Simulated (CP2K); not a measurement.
# CH6ClNSi (SMILES C[SiH](N)Cl): GFN1-xTB

What is the energy change on altering one bond length of CH6ClNSi at GFN1-xTB? 

The calculation is run with CP2K 2026.2.

2 further runs of the same task are left out: 2 that didn't finish.

## Step 1: The molecule

The species is CH6ClNSi (10 atoms), meant as a singlet with charge 0. SMILES: `C[SiH](N)Cl`. The coordinates come from a PBE0-D4/def2-TZVP relaxation. This is one conformer, not always the lowest.

Bond lengths: C1–Si2 1.853 Å, Si2–N3 1.706 Å, Si2–Cl4 2.081 Å, C1–H5 1.092 Å, C1–H6 1.092 Å, C1–H7 1.093 Å, Si2–H8 1.480 Å, N3–H9 1.008 Å, N3–H10 1.008 Å. Some angles: C1–Si2–N3 110.0°, C1–Si2–Cl4 106.9°, N3–Si2–Cl4 113.8°, C1–Si2–H8 113.9°, N3–Si2–H8 107.4°, Cl4–Si2–H8 105.0°, Si2–C1–H5 110.6°, Si2–C1–H6 110.4°, Si2–C1–H7 110.6°, Si2–N3–H9 120.0°.

## Step 2: A single-point energy at GFN1-xTB

The input, job.inp:

```
&GLOBAL
    PROJECT_NAME job
    RUN_TYPE ENERGY
    PRINT_LEVEL MEDIUM
&END GLOBAL

&FORCE_EVAL
    METHOD Quickstep
    &DFT
        CHARGE 0
        MULTIPLICITY 1
        &QS
            METHOD XTB
            EPS_DEFAULT 1.0E-10
            &XTB
                GFN_TYPE 1
                CHECK_ATOMIC_CHARGES F
            &END XTB
        &END QS
        # no periodic images
        &POISSON
            PERIODIC NONE
            POISSON_SOLVER ANALYTIC
        &END POISSON
        # SCF settings
        &SCF
            SCF_GUESS ATOMIC
            EPS_SCF 1.0E-07
            MAX_SCF 100
            ADDED_MOS 8
            &DIAGONALIZATION
                ALGORITHM STANDARD
            &END DIAGONALIZATION
            &MIXING
                METHOD DIRECT_P_MIXING
                ALPHA 0.4
            &END MIXING
            &SMEAR ON
                METHOD FERMI_DIRAC
                ELECTRONIC_TEMPERATURE [K] 300
            &END SMEAR
        &END SCF
        &PRINT
            &MOMENTS
                PERIODIC F
                REFERENCE COM
                MAX_MOMENT 1
            &END MOMENTS
            &MO ON
                ENERGIES T
                OCCUPATION_NUMBERS T
                NDIGITS 6
                &EACH
                    QS_SCF 0
                &END EACH
                ADD_LAST NUMERIC
            &END MO
            &HIRSHFELD OFF
            &END HIRSHFELD
        &END PRINT
    &END DFT
    &SUBSYS
        # box in angstrom
        &CELL
            ABC [angstrom] 15.6 15.4 15.4
            PERIODIC NONE
        &END CELL
        &COORD
            UNIT bohr
            C     -1.7466739     1.8147040    -0.8118263
            Si    -0.1050688    -1.2048894    -0.1387059
            N      2.2691831    -0.7165841     1.9857242
            Cl     1.1241981    -2.6314436    -3.5919914
            H     -3.2503289     1.5297333    -2.1951059
            H     -2.5690827     2.5883579     0.9165172
            H     -0.4287789     3.2017630    -1.5900156
            H     -1.7697285    -3.1926923     0.9119818
            H      3.4912690     0.7230092     1.7340127
            H      3.1420476    -2.2085229     2.7850784
        &END COORD
        &TOPOLOGY
            &CENTER_COORDINATES
            &END CENTER_COORDINATES
        &END TOPOLOGY
    &END SUBSYS
&END FORCE_EVAL
```

Run with:

```
OMP_NUM_THREADS=1 cp2k.psmp -i job.inp > job.out 2>&1
```

Output:

```text
CP2K| version string:                                       CP2K version 2026.2
[...]
 GLOBAL| Method name                                                        CP2K
[...]
 GLOBAL| Run type                                                         ENERGY
[...]
                             - Atoms:                                         10
[...]
                             - Spherical basis functions:                     38
[...]
 Number of electrons:                                                         26
[...]
     1 P_Mix/Diag. 0.40E+00    0.0     0.36597752       -14.7351548569 -1.47E+01
[...]
    15 DIIS/Diag.  0.42E-07    0.0     0.00000003       -14.7705490218 -1.42E-14
  *** SCF run converged in    15 steps ***
[...]
  Fermi energy:                                                -0.18373570241244
[...]
 TB_DIPOLE| Moment [Debye]          0.52736976       0.74115583       1.25521276
 TB_DIPOLE| Derivative [a.u.]       0.00000000       0.00000000       0.00000000
[...]
 ENERGY| Total FORCE_EVAL ( QS ) energy [hartree]            -14.770549021816096
[...]
```

Run time: 0.28 s. Hardware: 1 thread of Arm Neoverse V2, shared host.

## Step 3: The distorted shape at the same level

The input, calc.inp:

```
&GLOBAL
 PROJECT_NAME calc
 RUN_TYPE ENERGY
 PRINT_LEVEL MEDIUM
&END
&FORCE_EVAL
 METHOD QUICKSTEP
 &DFT
  CHARGE 0
  MULTIPLICITY 1
  &QS
   METHOD XTB
   EPS_DEFAULT 1.0E-10
   &XTB
    GFN_TYPE 1
    CHECK_ATOMIC_CHARGES F
   &END
  &END
  &POISSON
   PERIODIC NONE
   POISSON_SOLVER ANALYTIC
  &END
  &SCF
   SCF_GUESS ATOMIC
   EPS_SCF 1.0E-07
   MAX_SCF 100
   ADDED_MOS 8
   &DIAGONALIZATION
    ALGORITHM STANDARD
   &END
   &MIXING
    METHOD DIRECT_P_MIXING
    ALPHA 0.4
   &END
   &SMEAR ON
    METHOD FERMI_DIRAC
    ELECTRONIC_TEMPERATURE [K] 300
   &END
  &END
  &PRINT
   &MOMENTS
    PERIODIC F
    REFERENCE COM
    MAX_MOMENT 1
   &END
   &MO ON
    ENERGIES T
    OCCUPATION_NUMBERS T
    NDIGITS 6
    &EACH
     QS_SCF 0
    &END
    ADD_LAST NUMERIC
   &END
   &HIRSHFELD OFF
   &END
  &END
 &END
 &SUBSYS
  &CELL
   ABC [angstrom] 15.6 15.4 15.6
   PERIODIC NONE
  &END
  &COORD
   UNIT bohr
   C     -1.9310866     2.0287136    -0.2937712
   Si    -0.2894815    -0.9908798     0.3793493
   N      2.0847704    -0.5025746     2.5037794
   Cl     1.1241981    -2.6314436    -3.5919914
   H     -3.4347416     1.7437429    -1.6770507
   H     -2.7534954     2.8023675     1.4345724
   H     -0.6131916     3.4157726    -1.0719604
   H     -1.9541412    -2.9786827     1.4300370
   H      3.3068563     0.9370188     2.2520679
   H      2.9576349    -1.9945133     3.3031336
  &END
  &TOPOLOGY
   &CENTER_COORDINATES
   &END
  &END
 &END
&END
```

Run with:

```
OMP_NUM_THREADS=1 cp2k.psmp -i calc.inp > calc.out 2>&1
```

Output:

```text
CP2K| version string:                                       CP2K version 2026.2
[...]
 GLOBAL| Method name                                                        CP2K
[...]
 GLOBAL| Run type                                                         ENERGY
[...]
                             - Atoms:                                         10
[...]
                             - Spherical basis functions:                     38
[...]
 Number of electrons:                                                         26
[...]
     1 P_Mix/Diag. 0.40E+00    0.0     0.49066898       -14.7022330201 -1.47E+01
[...]
    14 DIIS/Diag.  0.97E-07    0.0     0.00000006       -14.7464797545 -1.67E-13
  *** SCF run converged in    14 steps ***
[...]
  Fermi energy:                                                -0.23476682258544
[...]
 TB_DIPOLE| Moment [Debye]         -0.06243556       1.66261903       3.09227594
 TB_DIPOLE| Derivative [a.u.]       0.00000000       0.00000000       0.00000000
[...]
 ENERGY| Total FORCE_EVAL ( QS ) energy [hartree]            -14.746479754495171
[...]
```

It took 0.28 s on 1 thread of Arm Neoverse V2, shared host.

## Step 4: Summary of results

Level: GFN1-xTB.

```
                                                           quantity         value
                                          first shape: total energy  -14.77055 Eh
             first shape: dipole moment (from atomic charges alone)        1.55 D
                                           first shape: HOMO energy     -11.32 eV
                                           first shape: LUMO energy      -4.10 eV
                                         first shape: HOMO–LUMO gap       7.22 eV
                                     first shape: dispersion energy  -9.11 kJ/mol
                                      distorted shape: total energy  -14.74648 Eh
         distorted shape: dipole moment (from atomic charges alone)        3.51 D
                                       distorted shape: HOMO energy     -11.75 eV
                                       distorted shape: LUMO energy      -5.49 eV
                                     distorted shape: HOMO–LUMO gap       6.25 eV
                                 distorted shape: dispersion energy  -8.91 kJ/mol
energy change with the Si2–Cl4 bond stretched from 2.081 to 2.394 Å      0.655 eV
```

In words: With the Si2–Cl4 bond stretched from 2.081 to 2.394 Å the energy rises by 0.65 eV (15.1 kcal/mol). The first shape isn't relaxed at this level, so the change isn't measured from a minimum. The dipole (first shape) comes from point charges on the atoms alone, without atomic dipoles, so it is partial. The dipole (distorted shape) comes from point charges on the atoms alone, without atomic dipoles, so it is partial.
